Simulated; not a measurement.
# FHOSn: the cost of one run

Program: an electronic-structure code through its Python package. The levels of theory stand in the script. These are calculated values, not measurements.

## Step 1: The system

Bond lengths: O1–Sn2 1.926 Å, Sn2–F3 1.911 Å, O1–H4 0.966 Å. Angles: O1–Sn2–F3 108.3°, Sn2–O1–H4 106.9°.

The script holds or builds the structure itself.

## Step 2: Script

Contents of run_methods.py:

```python
"""One geometry of FHOSn, method by method."""

from pathlib import Path
import logging
import sys

import dft as az
import numpy as np

logging.basicConfig(stream=sys.stdout, format="%(levelname)s:%(name)s:%(message)s")
log = logging.getLogger("calc")
log.setLevel(logging.INFO)

geometry_ang = [
    ("O", (-0.4305, 0.8297, -0.4801)),
    ("Sn", (0.0203, -0.8765, 0.2919)),
    ("F", (1.7877, -0.7604, 1.0103)),
    ("H", (-1.322, 0.7469, -0.8423)),
]
molecule = az.Crystal.molecule()
for symbol, xyz in geometry_ang:
    molecule = molecule.atom(symbol, xyz)

job = (
    molecule.calculation()
    .basis(gaussian="def2-SVP")
    .scf(lower_state_search="standard")
)

log.info("functional    E (Ha)        dipole (D)   HOMO (eV)  LUMO (eV)")
for name in ["blyp", "revpbe", "r2scan0", "hf", "b3lyp"]:
    rep = job.functional(name).forces().orbitals().run(threads=1, pin="off", runs_dir="runs").report
    lines = Path(rep["orbitals_path"]).read_text().splitlines()
    field_of = lambda key: [line.split("=")[1].strip() for line in lines if line.startswith(key)]
    orbitals = [(27.211386 * float(e), s, float(n)) for e, s, n in zip(field_of("Ene="), field_of("Spin="), field_of("Occup="))]
    homo = max(e for e, _, n in orbitals if n > 0.5)
    lumo = min(e for e, _, n in orbitals if n < 0.5)
    dipole = 4.803205 * np.linalg.norm(rep["charge_distribution"]["dipole_moment_e_ang"])
    log.info(f"{name:10s} {rep['free_energy_ev'] / 27.211386246:14.6f} {dipole:9.3f} {homo:11.3f} {lumo:10.3f}")
```

## Step 3: The run

On the command line:

```console
$ python run_methods.py
```

**Question.** How long does this script take on 1 thread of Arm Neoverse V1, shared host, and how much memory does it need?

About 8.2 s, with a peak of 0.2 GiB.
